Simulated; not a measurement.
# C3H6OSi: molecular dynamics, part 2 of 2

Aim: follow the molecule's vibrations and see whether its bonds hold. The start is relaxed first. Runs: 235 steps of 0.5 fs under a Langevin thermostat at 2000 K; 40 steps of 4 fs under a Langevin thermostat at 500 K. SMILES of the start: O=C=CC[SiH3].

UKS PBE0/STO-3G. The steps go on from the part before.

### 6 Snapshots as a file

Positions (Å) and forces (eV/Å):

```xyz
11
time_fs=14.5 T=1472 dE=0.6738
O    -1.137   -0.255    3.272   -0.079   -0.581    0.180
C    -0.409   -0.294    2.299   -0.146    1.231    0.188
C     0.256    0.086    1.207    1.069   -1.052   -0.957
C     0.048   -0.583   -0.162    0.125   -2.289    0.696
Si    0.097    0.563   -1.589    0.049    3.972    1.114
H     1.277    0.495    1.332   -0.539    0.142    0.327
H     0.974   -1.204   -0.447   -1.494    0.157    1.119
H    -0.878   -1.276   -0.118    1.761    1.308   -0.388
H    -0.228   -0.169   -2.681   -0.705   -1.394   -2.362
H    -0.855    1.721   -1.440    0.937   -1.115   -0.218
H     1.473    1.089   -1.789   -0.976   -0.378    0.301
11
time_fs=29.5 T=1505 dE=0.9092
O    -1.203   -0.415    3.325    1.348   -0.086   -1.639
C    -0.495   -0.216    2.328   -2.122    0.055    2.437
C     0.131    0.225    1.260   -0.425   -0.577   -0.897
C     0.182   -0.593   -0.055    0.089    3.612   -0.884
Si    0.211    0.563   -1.737    1.468    0.423    3.179
H     0.689    1.129    1.455    0.620    0.511   -0.390
H     0.986   -1.298    0.147    0.450   -0.576   -1.264
H    -0.755   -1.079   -0.217   -0.995   -1.242    0.473
H    -0.106   -0.328   -2.783   -0.305   -0.378   -0.834
H    -0.739    1.771   -1.696    1.255   -1.718    0.075
H     1.650    0.976   -1.838   -1.382   -0.023   -0.256
11
time_fs=44.0 T=1184 dE=1.3142
O    -1.211   -0.596    3.349    1.642    1.941   -2.610
C    -0.648   -0.045    2.369   -0.404   -2.298    0.470
C     0.091    0.338    1.291   -0.649    1.385   -0.737
C     0.220   -0.400   -0.127    0.433   -2.611    2.245
Si    0.384    0.457   -1.755   -3.403    2.059   -2.775
H     0.217    1.456    1.249    0.303   -1.004    0.192
H     1.142   -1.024   -0.266   -0.135    0.135    1.648
H    -0.568   -1.199   -0.056    0.350    0.879   -0.942
H    -0.093   -0.324   -3.003    0.807    0.562    2.097
H    -0.578    1.581   -1.690    0.534   -0.563   -0.196
H     1.593    1.123   -2.168    0.521   -0.486    0.609
11
time_fs=59.0 T=1167 dE=1.3260
O    -1.142   -0.677    3.234   -0.485    0.194    0.002
C    -0.710   -0.048    2.287   -0.545   -1.284    1.971
C    -0.146    0.500    1.266    1.695    0.024   -3.335
C     0.337   -0.359    0.044   -0.287    1.427   -0.422
Si    0.468    0.435   -1.770    1.331   -5.063    2.146
H     0.390    1.432    1.337   -0.197    0.902    0.383
H     1.194   -0.946    0.412    0.637    0.562   -0.715
H    -0.341   -1.127   -0.221   -1.825   -1.354    0.499
H     0.259   -0.936   -2.556    0.078    3.026    0.799
H    -0.397    1.527   -1.907   -0.803    0.859   -0.524
H     1.865    0.719   -1.768    0.402    0.708   -0.803
11
time_fs=73.5 T=1136 dE=1.3992
O    -1.129   -0.734    3.154    0.481    0.917   -1.952
C    -0.706   -0.107    2.177   -0.267    0.889    1.040
C    -0.243    0.659    1.136   -0.605   -1.318    3.149
C     0.368   -0.327    0.107   -0.582    0.236   -0.039
Si    0.590    0.340   -1.656   -0.045   -2.292   -2.979
H     0.028    1.698    1.518   -0.056   -1.291   -1.529
H     1.432   -0.462    0.373   -0.176   -0.797    0.382
H    -0.255   -1.311    0.271    1.815    1.971   -1.114
H     0.417   -0.726   -2.738    0.471    0.725    1.759
H    -0.234    1.271   -2.296   -1.388    1.202    0.500
H     1.870    0.924   -1.975    0.351   -0.243    0.783
11
time_fs=88.0 T=1284 dE=1.2794
O    -1.102   -0.800    3.049    0.359    0.877   -0.283
C    -0.725   -0.027    2.176   -1.321   -1.938    2.215
C    -0.326    0.577    1.106    0.384    0.920   -2.011
C     0.500   -0.190    0.129    2.464   -1.968    0.606
Si    0.701    0.217   -1.646   -0.534    3.520    2.083
H    -0.618    1.550    0.787   -0.484    1.311    0.347
H     1.544   -0.313    0.508   -0.716   -0.058    0.055
H     0.136   -1.186    0.008   -0.596   -1.573    0.935
H     0.802   -0.962   -2.366   -0.341   -1.228   -1.236
H    -0.436    1.159   -1.655    0.630   -0.395   -1.601
H     1.989    0.836   -1.527    0.155    0.531   -1.111
11
time_fs=103.0 T=983 dE=1.8125
O    -1.087   -0.827    3.027   -0.102    0.485    0.559
C    -0.849    0.004    2.170    0.188   -0.376   -1.393
C    -0.476    0.572    1.017    0.198   -0.469   -1.168
C     0.702   -0.325    0.259   -2.271   -0.128    0.102
Si    0.836    0.152   -1.632   -1.474    3.900    0.741
H    -1.025    1.489    0.557    1.533   -1.995    0.969
H     1.616   -0.138    0.801    1.112    0.766    0.077
H     0.618   -1.494    0.432   -0.741    2.690   -0.764
H     0.808   -0.911   -2.397    0.342   -4.283   -2.113
H    -0.207    0.903   -2.460    0.469   -0.565    2.143
H     1.946    0.912   -2.134    0.745   -0.025    0.848
11
time_fs=117.5 T=1259 dE=1.2070
O    -1.089   -0.755    3.102   -0.484    2.029   -2.862
C    -0.977   -0.094    2.039    1.584   -2.247    1.628
C    -0.484    0.339    0.851   -2.361    0.058    3.443
C     0.748   -0.191    0.307    3.952   -0.281   -1.531
Si    0.958    0.071   -1.624   -1.747    0.532    3.760
H    -0.837    1.267    0.531   -1.049    1.928   -1.015
H     1.705    0.188    0.812   -1.450   -0.045   -0.555
H     0.778   -1.236    0.529    0.127   -1.454   -0.009
H     1.227   -1.238   -2.070   -0.163   -0.698   -1.077
H    -0.350    0.749   -1.832    1.158   -0.506   -1.012
H     2.137    0.854   -1.654    0.433    0.684   -0.770
```

Reading of run 1. Against a set 2000 K the second half averages 1181 K with a spread of 199 K; 126 meV/atom has gone into potential energy, and a thermostat that acts over some 1000 fs has not made it up in 118 fs. The bonding pattern survives the run.

### 7 Run 2

40 steps of 4 fs under a Langevin thermostat at 500 K, starting from the last frame of an earlier run, with new velocities.

input.yaml reads:

```yaml
crystal:
  periodic: [false, false, false]
  atoms:
    - { symbol: O, position_ang: [-1.088532, -0.754572, 3.102274] }
    - { symbol: C, position_ang: [-0.976831, -0.094089, 2.038608] }
    - { symbol: C, position_ang: [-0.48356, 0.338578, 0.850969] }
    - { symbol: C, position_ang: [0.747699, -0.19135, 0.306767] }
    - { symbol: Si, position_ang: [0.957907, 0.07091, -1.624112] }
    - { symbol: H, position_ang: [-0.837413, 1.267291, 0.530822] }
    - { symbol: H, position_ang: [1.705208, 0.187582, 0.812008] }
    - { symbol: H, position_ang: [0.777628, -1.236256, 0.529352] }
    - { symbol: H, position_ang: [1.227098, -1.237742, -2.070056] }
    - { symbol: H, position_ang: [-0.349816, 0.74911, -1.831724] }
    - { symbol: H, position_ang: [2.136916, 0.853504, -1.654132] }
magnetization:
  spin_polarized: true
basis:
  gaussian: { orbitals: STO-3G }
hamiltonian:
  xc: pbe0
md:
  timestep: 4.0
  n_steps: 40
  ensemble: nvt_langevin
  temperature: 500.0
  initial_velocities: maxwell_boltzmann
  seed: 245618
  friction: 0.01
```

Started as:

```console
> dft run input.yaml --threads 1 --pin off --max-ram 2048MiB --backend cpu --events-out ev --progress --plain --runs-dir out
```

Standard output, cut to the lines that bear on the results:

```text
Warning: RAYON_NUM_THREADS=1 ignored (pool sized by the plan → 1); use --threads N
[...]
Functional definition: PBE0
[...]
504 factors; integrals over basis functions are off by at most 1.4e-5 eV
[...]
mean field -12964.02550561 eV, -476.4191499990 hartree, gradient 3.4e-5 eV, S^2 0.000000; 0 other end points of the search recorded, 0 dependent functions left out
[...]
reference -12964.02552078 eV, -476.4191505567 hartree; 23, 23 occupied and 12, 12 virtual orbitals, 504 factors
md step     0: t =     0.00 fs  T =   454.5 K  F+E_penalty+E_count = -12964.02550561 eV  E_kin = 0.646300 eV  (30 SCF iters)
[...]
md step    10: t =    40.00 fs  T = 209317.1 K  F+E_penalty+E_count = -12923.28964049 eV  E_kin = 297.619644 eV  (495 SCF iters)
[...]
md step    20: t =    80.00 fs  T = 97122.1 K  F+E_penalty+E_count = -12921.67215668 eV  E_kin = 138.094094 eV  (678 SCF iters)
[...]
Atom 1 at    -5.268949    14.744396     4.959977 Å, force     0.000001    -0.000001    -0.000001 eV/Å
Atom 2 at    10.100870   -11.402949    -8.402830 Å, force    -0.000002     0.000005     0.000002 eV/Å
Atom 3 at    -0.910189     0.648473    -3.006507 Å, force     4.958013    -0.491068    -0.116554 eV/Å
Atom 4 at    -2.482907     0.804267    -2.969570 Å, force    -4.958012     0.491061     0.116555 eV/Å
Atom 5 at   -57.748120   169.598557   -61.584651 Å, force     0.000000     0.000000     0.000000 eV/Å
Atom 6 at    42.539524     3.845224    36.856798 Å, force     0.000000    -0.000000    -0.000000 eV/Å
Atom 7 at    55.010753   -83.953931    41.477285 Å, force    -0.000000    -0.000000    -0.000000 eV/Å
Atom 8 at     0.804676   -18.746926    -8.911306 Å, force    -0.000000    -0.000000    -0.000000 eV/Å
Atom 9 at    18.546505    -8.402458     2.963110 Å, force     0.000000     0.000000     0.000000 eV/Å
Atom 10 at     1.689898    38.233306     9.177855 Å, force     0.000000    -0.000001    -0.000000 eV/Å
Dipole moment:    -0.168375     0.016725     0.003979 e Å
```

Run time: 18 min. Hardware: 1 thread of Arm Neoverse V2, shared host; peak memory 0.16 GiB.

### 8 What the atoms did

One step in 3; energies are changes from step 0:

```tsv
time (fs)	T (K)	potential energy change (meV/atom)
0.0	455	0.0
12.0	231109	1980.6
24.0	263342	3284.3
36.0	226685	3632.5
48.0	179938	3722.8
60.0	142681	3928.2
72.0	112835	3826.4
84.0	87731	3896.5
96.0	71086	4069.0
108.0	60066	4178.8
120.0	75847	4286.2
132.0	61044	4264.4
144.0	48609	4282.5
156.0	39943	4223.0
160.0	37763	4237.3
```

time (fs), T (K) and a bar:
```
      0.0        455 
      8.0      51165 #####
     12.0     231109 ########################
     20.0     286242 ##############################
     28.0     265973 ############################
     36.0     226685 ########################
     40.0     209317 ######################
     48.0     179938 ###################
     56.0     155199 ################
     64.0     132223 ##############
     68.0     122375 #############
     76.0     104414 ###########
     84.0      87731 #########
     92.0      74680 ########
     96.0      71086 #######
    104.0      64152 #######
    112.0      59380 ######
    120.0      75847 ########
    124.0      70106 #######
    132.0      61044 ######
    140.0      53119 ######
    148.0      45630 #####
    152.0      43007 ####
    160.0      37763 ####
```

Bonds that form or break, judged by distance (formed within 1.15 times the sum of covalent radii and held on average over 12 fs, broken when stretched by half; pairs already stretched at the start don't count as bonds):

```tsv
time (fs)	bond	event
12.0	C3–H6	breaks
12.0	C4–H7	breaks
16.0	C2–C3	breaks
16.0	C4–H8	breaks
20.0	O1–C2	breaks
20.0	Si5–H9	breaks
24.0	C3–C4	breaks
80.0	Si5–H11	breaks
100.0	Si5–H10	breaks
```

On run 2: The temperature runs away to 289184 K: the integration has become unstable, and nothing after that is physical.

### 9 What came out

The summary covers parts 1 to 2.

| quantity | value |
| --- | --- |
| relaxation of the start | 11 moves, 0.608 eV lower |
| run 1: length | 235 steps of 0.5 fs |
| run 1: temperature, first and last step | 1818 and 1259 K |
| run 1: temperature, second half | mean 1181 K, from 664 to 1517 K |
| run 1: potential energy, second half | +126 meV/atom from this run's first step |
| run 1: bonds formed or broken | 0 |
| run 2: length | 40 steps of 4 fs |
| run 2: temperature, first and last step | 455 and 37763 K |
| run 2: temperature, second half | mean 64135 K, from 37763 to 97122 K |
| run 2: potential energy, second half | +4194 meV/atom from this run's first step |
| run 2: bonds formed or broken | 9 |

What this shows: Mean temperatures of the second halves: 1181 K, none that means anything (unstable run). Bonds changed in run 2 (an artefact of the unstable or too long step). The nuclei move classically, without zero-point motion, which matters most for hydrogen. The basis is very small, so the numbers are rough.
